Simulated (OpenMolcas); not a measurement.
**C7H9N (benzylamine): a chain of runs**

We compute a single-point energy (HF/ANO-RCC-VDZ), then a single-point energy (CASSCF(10,10)/ANO-RCC-VDZ), then a single-point energy (CASPT2(10,10)/ANO-RCC-VDZ) of C7H9N (benzylamine). 

Program for the calculation: OpenMolcas 26.06.

**1. The structure to begin with**

C7H9N: 17 atoms, total charge 0, spin state singlet. SMILES: `NCc1ccccc1`. Geometry: relaxed at GFN2-xTB. This is one conformer, not always the lowest.

Some bond lengths: N1–C2 1.460 Å, C2–C3 1.510 Å, C3–C4 1.390 Å, C4–C5 1.383 Å, C5–C6 1.385 Å, C6–C7 1.385 Å, C3–C8 1.390 Å, C7–C8 1.383 Å, N1–H9 1.015 Å, N1–H10 1.015 Å, C2–H11 1.093 Å, C2–H12 1.093 Å, C4–H13 1.082 Å, C5–H14 1.081 Å, C6–H15 1.080 Å, C7–H16 1.080 Å. Some angles: N1–C2–C3 113.0°, C2–C3–C4 120.5°, C2–C3–C8 120.5°, C4–C3–C8 118.8°, C3–C4–C5 120.6°, C4–C5–C6 120.1°, C5–C6–C7 119.7°, C6–C7–C8 120.1°, C3–C8–C7 120.6°, N1–C2–H11 107.4°.

**2. A single-point energy at HF/ANO-RCC-VDZ (DKH2, RICD fitting) (run 1)**

File step1.input:

```
>>> EXPORT MOLCAS_PRINT=2
&GATEWAY
COORD
17
angstrom
N        2.638470       0.084130       0.557720
C        1.676630      -0.954130       0.200930
C        0.280360      -0.418590      -0.005830
C       -0.116480       0.054360      -1.250880
C       -1.368760       0.615900      -1.424650
C       -2.240100       0.715580      -0.353330
C       -1.853160       0.249800       0.891840
C       -0.600280      -0.311070       1.063800
H        2.344570       0.547550       1.411900
H        2.671860       0.788710      -0.172710
H        2.037320      -1.432820      -0.713630
H        1.682830      -1.695230       1.004910
H        0.561310      -0.023750      -2.090050
H       -1.666190       0.976000      -2.399010
H       -3.218020       1.153530      -0.489400
H       -2.529630       0.324420       1.731000
H       -0.300730      -0.674390       2.037390
BASIS=ANO-RCC-VDZ
GROUP=NoSym
RICD
&SEWARD
&SCF
PRORBITALS=1 1
```

On the command line:

```
$ export MOLCAS_MEM=1860
$ pymolcas step1.input > step1.log
```

Output:

```text
--- Start Module: gateway ---
[...]
--- Stop Module: gateway /rc=_RC_ALL_IS_WELL_ ---
--- Start Module: seward ---
[...]
      Basis functions           90
--- Stop Module: seward /rc=_RC_ALL_IS_WELL_ ---
[...]
--- Start Module: scf ---
[...]
       Convergence after  11 Iterations
[...]
::    Total SCF energy                               -324.8320864864
[...]
      Total spin, S                                     0.0000000000
[...]
      Total electronic charge=   58.000000
      Total            charge=   -0.000000
[...]
      Dipole Moment (debye):
      Origin of the operator (angstrom)=   -0.1132    0.0053   -0.0225
                   X= -1.6281E+00               Y=  7.3915E-01               Z= -2.2403E-01           Total=  1.8020E+00
      Quadrupole Moment (debye*angstrom):
[...]
--- Stop Module: scf /rc=_RC_ALL_IS_WELL_ ---
[...]
```

It took 4.8 s on 1 thread of Arm Neoverse V1, shared host; peak memory 0.084 GiB.

**3. The energy at CASSCF(10,10)/ANO-RCC-VDZ (DKH2, RICD fitting) (run 2)**

File step2.input:

```
>>> EXPORT MOLCAS_PRINT=2
&GATEWAY
Coord
17
angstrom
N        2.638470       0.084130       0.557720
C        1.676630      -0.954130       0.200930
C        0.280360      -0.418590      -0.005830
C       -0.116480       0.054360      -1.250880
C       -1.368760       0.615900      -1.424650
C       -2.240100       0.715580      -0.353330
C       -1.853160       0.249800       0.891840
C       -0.600280      -0.311070       1.063800
H        2.344570       0.547550       1.411900
H        2.671860       0.788710      -0.172710
H        2.037320      -1.432820      -0.713630
H        1.682830      -1.695230       1.004910
H        0.561310      -0.023750      -2.090050
H       -1.666190       0.976000      -2.399010
H       -3.218020       1.153530      -0.489400
H       -2.529630       0.324420       1.731000
H       -0.300730      -0.674390       2.037390
Basis
ANO-RCC-VDZ
Group
NoSym
RICD
&SEWARD
&RASSCF
FileOrb
$CurrDir/step1.ScfOrb
Spin
1
Nactel
10 0 0
Inactive
24
Ras2
10
OrbListing
Nothing
OrbAppear
Compact
```

On the command line:

```
$ export MOLCAS_MEM=1860
$ pymolcas step2.input > step2.log
```

Output:

```text
--- Start Module: gateway ---
[...]
--- Stop Module: gateway /rc=_RC_ALL_IS_WELL_ ---
--- Start Module: seward ---
[...]
      Basis functions           90
--- Stop Module: seward /rc=_RC_ALL_IS_WELL_ ---
[...]
--- Start Module: rasscf ---
[...]
      Number of active orbitals                 10
[...]
      Spin quantum number                      0.0
[...]
      Active orbitals                           10
[...]
      Number of CSFs                         19404
[...]
      Number of root(s) required                 1
[...]
      Convergence after 26 iterations
[...]
      printout of CI-coefficients larger than  0.05 for root  1
      energy=    -324.958531
      conf/sym  1111111111     Coeff  Weight
             1  2222200000   0.93458 0.87344
            41  2222000002  -0.13196 0.01741
            55  222ud000ud  -0.10589 0.01121
            98  u222d0u00d   0.10051 0.01010
           111  2220200020  -0.14494 0.02101
           154  u22d20u0d0   0.10344 0.01070
[...]
      Natural orbitals and occupation numbers for root  1
      sym 1:   1.959960   1.978998   1.984362   1.904704   1.907282   0.019550   0.037908   0.016932   0.097247   0.093059
      ************************************************************************************************************************
      *                                                    Final results                                                     *
[...]
::    RASSCF root number  1 Total energy:   -324.95853062
[...]
      Total electronic charge=   58.000000
      Total            charge=   -0.000000
[...]
      Dipole Moment (debye):
      Origin of the operator (angstrom)=   -0.1132    0.0053   -0.0225
                   X= -1.6723E+00               Y=  7.3468E-01               Z= -2.3381E-01           Total=  1.8415E+00
      Quadrupole Moment (debye*angstrom):
[...]
--- Stop Module: rasscf /rc=_RC_ALL_IS_WELL_ ---
[...]
```

It took 14 s on 1 thread of Arm Neoverse V1, shared host; peak memory 0.084 GiB.

**4. The energy at CASPT2(10,10)/ANO-RCC-VDZ (DKH2, RICD fitting, ipea shift 0.25 Eh, pt2 variant SS) (run 3)**

File step3.input:

```
&GATEWAY
Coord
17
angstrom
N        2.638470       0.084130       0.557720
C        1.676630      -0.954130       0.200930
C        0.280360      -0.418590      -0.005830
C       -0.116480       0.054360      -1.250880
C       -1.368760       0.615900      -1.424650
C       -2.240100       0.715580      -0.353330
C       -1.853160       0.249800       0.891840
C       -0.600280      -0.311070       1.063800
H        2.344570       0.547550       1.411900
H        2.671860       0.788710      -0.172710
H        2.037320      -1.432820      -0.713630
H        1.682830      -1.695230       1.004910
H        0.561310      -0.023750      -2.090050
H       -1.666190       0.976000      -2.399010
H       -3.218020       1.153530      -0.489400
H       -2.529630       0.324420       1.731000
H       -0.300730      -0.674390       2.037390
Basis=ANO-RCC-VDZ
Group=NoSym
RICD
&SEWARD
&RASSCF
FileOrb=$CurrDir/step2.RasOrb
Spin=1
Nactel=10 0 0
Inactive=24
Ras2=10
OrbListing=Nothing
OrbAppear=Compact
&CASPT2
Imaginary=0.2
```

On the command line:

```
$ export MOLCAS_MEM=1860
$ pymolcas step3.input > step3.log
```

Output:

```text
--- Start Module: gateway ---
[...]
--- Stop Module: gateway /rc=_RC_ALL_IS_WELL_ ---
[...]
      Basis functions           90
[...]
--- Start Module: rasscf ---
[...]
      Number of active orbitals                 10
[...]
      Spin quantum number                      0.0
[...]
      Active orbitals                           10
[...]
      Number of CSFs                         19404
[...]
      Number of root(s) required                 1
[...]
      Convergence after  6 iterations
[...]
      printout of CI-coefficients larger than  0.05 for root  1
      energy=    -324.958531
      conf/sym  1111111111     Coeff  Weight
             1  2222200000   0.93458 0.87344
            41  2222000002  -0.13196 0.01741
            55  222ud000ud  -0.10589 0.01121
            98  u222d0u00d   0.10051 0.01010
           111  2220200020  -0.14494 0.02101
           154  u22d20u0d0   0.10344 0.01070
[...]
      Natural orbitals and occupation numbers for root  1
      sym 1:   1.959961   1.978998   1.984362   1.904708   1.907285   0.019549   0.037906   0.016931   0.097243   0.093055
      ************************************************************************************************************************
      *                                                    Final results                                                     *
[...]
::    RASSCF root number  1 Total energy:   -324.95853062
[...]
      Total electronic charge=   58.000000
      Total            charge=   -0.000000
[...]
      Dipole Moment (debye):
      Origin of the operator (angstrom)=   -0.1132    0.0053   -0.0225
                   X= -1.6724E+00               Y=  7.3468E-01               Z= -2.3381E-01           Total=  1.8415E+00
      Quadrupole Moment (debye*angstrom):
[...]
--- Stop Module: rasscf /rc=_RC_ALL_IS_WELL_ ---
[...]
--- Start Module: caspt2 ---
[...]
      E2 (Variational):          -0.5970824929
      Total energy:            -325.5556131121
[...]
      Reference weight:           0.81900
[...]
::    CASPT2 Root  1     Total energy:   -325.55561311
[...]
--- Stop Module: caspt2 /rc=_RC_ALL_IS_WELL_ ---
[...]
```

Run time: 18 s. Hardware: 1 thread of Arm Neoverse V1, shared host; peak memory 0.084 GiB.

**5. What came out**

```
                                                        quantity          value
                             run 1, HF/ANO-RCC-VDZ: total energy  -324.83209 Eh
                            run 1, HF/ANO-RCC-VDZ: dipole moment         1.80 D
                              run 1, HF/ANO-RCC-VDZ: HOMO energy       -9.20 eV
                              run 1, HF/ANO-RCC-VDZ: LUMO energy        2.39 eV
                            run 1, HF/ANO-RCC-VDZ: HOMO–LUMO gap       11.58 eV
                  run 2, CASSCF(10,10)/ANO-RCC-VDZ: total energy  -324.95853 Eh
run 2, CASSCF(10,10)/ANO-RCC-VDZ: dipole moment (CASSCF density)         1.84 D
                  run 3, CASPT2(10,10)/ANO-RCC-VDZ: total energy  -325.55561 Eh
run 3, CASPT2(10,10)/ANO-RCC-VDZ: dipole moment (CASSCF density)         1.84 D
```

**Reading.** Mulliken charges (run 1, HF/ANO-RCC-VDZ) run from -0.60 on N1 to +0.21 on H10.
